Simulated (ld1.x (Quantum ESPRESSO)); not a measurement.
**Pseudopotential generation for zirconium: TM, PBEsol**

Aim: build the potential from the settings below, then test how well it stands in for the atom: other configurations, scattering, ghost states and the plane-wave cutoff that it needs.

The numbers are computed with ld1.x (Quantum ESPRESSO) 7.5 (PBEsol, scalar-relativistic, spin-unpolarised reference atom).

## (1) Starting point

The settings as typed:

* element: zirconium (Zr, Z = 40)
* type: norm-conserving Troullier–Martins (Kleinman–Bylander form)
* frozen core: [Kr]
* valence charge: 4
* reference configuration: 4d2 5s2 5p0
* partial waves: 5s (bound): rc 2.70 bohr; 5p (bound, empty): rc 2.95 bohr; 4d (bound): rc 2.65 bohr
* local potential: all-electron potential smoothed inside 2.60 bohr (lloc = -1)
* core correction: not asked for

An earlier all-electron run gives the scale for the radii.

All-electron outer shells of the reference configuration (PBEsol, scalar-relativistic, ld1.x):

| shell | level (eV) | outermost node (bohr) | outermost maximum (bohr) |
| --- | --- | --- | --- |
| 4s | -54.46 | 0.55 | 1.08 |
| 4p | -32.43 | 0.56 | 1.17 |
| 5s | -4.46 | 1.47 | 3.15 |
| 4d | -3.61 | 0.58 | 1.61 |
| 5p | -1.45 | 1.70 | 4.10 |

## (2) The generation run

File Zr.in:

```
 &input
   title='Zr', zed=40., rel=1, dft='PBESOL', iswitch=3,
   config='[Kr] 4d2 5s2 5p0',
   nld=3, rlderiv=3.20, eminld=-2.0, emaxld=5.0, deld=0.02
 /
 &inputp
   pseudotype=2, tm=.true., lloc=-1, rcloc=2.60,
   nlcc=.false.,
   file_pseudopw='Zr.UPF', file_wfcaegen='ae.wfc', file_wfcncgen='nc.wfc', file_beta='beta', file_chi='chi'
 /
3
5S  1  0   2.00   0.00  2.70  2.70  0.0
5P  2  1   0.00   0.00  2.95  2.95  0.0
4D  3  2   2.00   0.00  2.65  2.65  0.0
 &test
   configts(1)='4d2 5s2 5p0'
 /
```

Started as:

```bash
$ ld1.x < Zr.in > Zr.out
```

What the program wrote to Zr.out (without the banner and most projector matrices):

```text
     Program LD1 v.7.5
     --------------------------- All-electron run ----------------------------

     Zr
     scalar relativistic calculation

     atomic number is 40.00
     dft =PBESOL   lsd =0 sic =0 latt =0  beta=0.20 tr2=1.0E-14
     Exchange-correlation= PBESOL
                           (   1   4  10   8   0   0   0)
     mesh =1225 r(mesh) = 100.59681 a.u. xmin = -7.00 dx = 0.01250
     1 Ry =  13.60569312 eV, c = 137.03599908

     n l     nl                  e(Ry)          e(Ha)          e(eV)
     1 0     1S 1( 2.00)     -1309.2595      -654.6298    -17813.3831
     2 0     2S 1( 2.00)      -181.4208       -90.7104     -2468.3563
     2 1     2P 1( 6.00)      -161.8179       -80.9090     -2201.6449
     3 0     3S 1( 2.00)       -29.7112       -14.8556      -404.2418
     3 1     3P 1( 6.00)       -23.3268       -11.6634      -317.3773
     4 0     4S 1( 2.00)        -4.0024        -2.0012       -54.4555
     4 1     4P 1( 6.00)        -2.3835        -1.1917       -32.4290
     3 2     3D 1(10.00)       -12.8400        -6.4200      -174.6977
     4 2     4D 1( 2.00)        -0.2654        -0.1327        -3.6116
     5 0     5S 1( 2.00)        -0.3281        -0.1641        -4.4645
     5 1     5P 1( 0.00)        -0.1068        -0.0534        -1.4534

     final scf error:  9.9E-15 reached in  24 iterations

     Etot =   -7192.968336 Ry,   -3596.484168 Ha,  -97865.319830 eV

     Ekin =    7395.350392 Ry,    3697.675196 Ha,  100618.867970 eV
     Encl =  -17324.166849 Ry,   -8662.083424 Ha, -235707.297756 eV
     Eh   =    2959.479937 Ry,    1479.739969 Ha,   40265.775833 eV
     Exc  =    -223.631817 Ry,    -111.815909 Ha,   -3042.665877 eV

     normalization and overlap integrals

     s(1S/1S) =  1.000000  <r> =   0.0371  <r2> =    0.0019  r(max) =   0.0241
     s(2S/2S) =  1.000000  <r> =   0.1627  <r2> =    0.0312  r(max) =   0.1368
     s(2P/2P) =  1.000000  <r> =   0.1418  <r2> =    0.0246  r(max) =   0.1093
     s(3S/3S) =  1.000000  <r> =   0.4588  <r2> =    0.2414  r(max) =   0.4060
     s(3P/3P) =  1.000000  <r> =   0.4624  <r2> =    0.2492  r(max) =   0.4010
     s(4S/4S) =  1.000000  <r> =   1.2127  <r2> =    1.6688  r(max) =   1.0764
     s(4P/4P) =  1.000000  <r> =   1.3690  <r2> =    2.1534  r(max) =   1.1748
     s(3D/3D) =  1.000000  <r> =   0.4527  <r2> =    0.2479  r(max) =   0.3451
     s(4D/4D) =  1.000000  <r> =   2.2978  <r2> =    6.6186  r(max) =   1.6058
     s(5S/5S) =  1.000000  <r> =   3.7097  <r2> =   15.7075  r(max) =   3.1538
     s(5P/5P) =  1.000000  <r> =   5.1028  <r2> =   30.3280  r(max) =   4.1005

     ------------------------ End of All-electron run ------------------------

     --------------------- Generating NC pseudopotential ---------------------

      Generating local potential from pseudized AE potential:
      Matching radius rcloc =   2.6000

      Local pseudo, rcloc= 2.615 Estimated cut-off energy=     3.58 Ry

      Wfc   5S  rcut= 2.681  Using Troullier-Martins method

      Wfc   5P  rcut= 2.963  Using Troullier-Martins method

      Wfc   4D  rcut= 2.681  Using Troullier-Martins method

     ------------------- End of pseudopotential generation -------------------

     [... the all-electron block is printed once more ...]


     Computing logarithmic derivative in   3.21359
     Message from routine run_pseudo:
     Warning: convergence not achieved
     Computing logarithmic derivative in   3.21359
     Computing the partial wave expansion
     R is outside the sphere for l=    0 j= 0.00
     R is outside the sphere for l=    1 j= 0.00
     R is outside the sphere for l=    2 j= 0.00

     ---------------------- Testing the pseudopotential ----------------------

     Zr
     scalar relativistic calculation

     atomic number is 40.00   valence charge is  4.00
     dft =PBESOL   lsd =0 sic =0 latt =0  beta=0.20 tr2=1.0E-14
     mesh =1225 r(mesh) = 100.59681 xmin = -7.00 dx = 0.01250

     n l     nl             e AE (Ry)        e PS (Ry)    De AE-PS (Ry)
     3 2     4D   1( 2.00)       -0.26544       -0.26545        0.00000
     1 0     5S   1( 2.00)       -0.32814       -0.32814        0.00000
     2 1     5P   1( 0.00)       -0.10682       -0.10682       -0.00000

     eps = 1.8E-11  iter =201

     Etot =   -7192.968336 Ry,   -3596.484168 Ha,  -97865.319830 eV
     Etotps =    -5.529431 Ry,      -2.764715 Ha,     -75.231737 eV

     Ekin =       5.587905 Ry,       2.793953 Ha,      76.027327 eV
     Encl =     -13.364729 Ry,      -6.682364 Ha,    -181.836398 eV
     Ehrt =       4.822449 Ry,       2.411225 Ha,      65.612767 eV
     Ecxc =      -1.601395 Ry,      -0.800697 Ha,     -21.788088 eV
     Epseu=      -0.973662 Ry,      -0.486831 Ha,     -13.247344 eV

     ---------------------- End of pseudopotential test ----------------------
```

It took 6.5 s on 1 thread, shared host. (Generation and the later configuration tests together.)

Partial waves on a coarse radial grid (AE all-electron, PS pseudo):

| r (bohr) | 5s AE | 5s PS |
| --- | --- | --- |
| 0.148 | -0.0754 | 0.0147 |
| 0.295 | 0.1532 | 0.0297 |
| 0.443 | 0.1081 | 0.0455 |
| 0.590 | -0.0664 | 0.0621 |
| 0.738 | -0.2094 | 0.0803 |
| 0.885 | -0.2711 | 0.1003 |
| 1.033 | -0.2585 | 0.1229 |
| 1.180 | -0.1941 | 0.1483 |
| 1.328 | -0.0997 | 0.1777 |
| 1.475 | 0.0058 | 0.2112 |
| 1.623 | 0.1119 | 0.2498 |
| 1.770 | 0.2100 | 0.2930 |
| 1.918 | 0.2975 | 0.3406 |
| 2.065 | 0.3717 | 0.3902 |
| 2.213 | 0.4335 | 0.4393 |
| 2.360 | 0.4827 | 0.4838 |
| 2.508 | 0.5210 | 0.5211 |
| 2.655 | 0.5490 | 0.5490 |
| 2.802 | 0.5682 | 0.5682 |
| 2.950 | 0.5798 | 0.5798 |
| 3.098 | 0.5847 | 0.5847 |
| 3.245 | 0.5838 | 0.5838 |
| 3.393 | 0.5781 | 0.5781 |
| 3.540 | 0.5685 | 0.5685 |
| 3.688 | 0.5554 | 0.5554 |
| 3.835 | 0.5398 | 0.5398 |

[end of part 1 of 2]
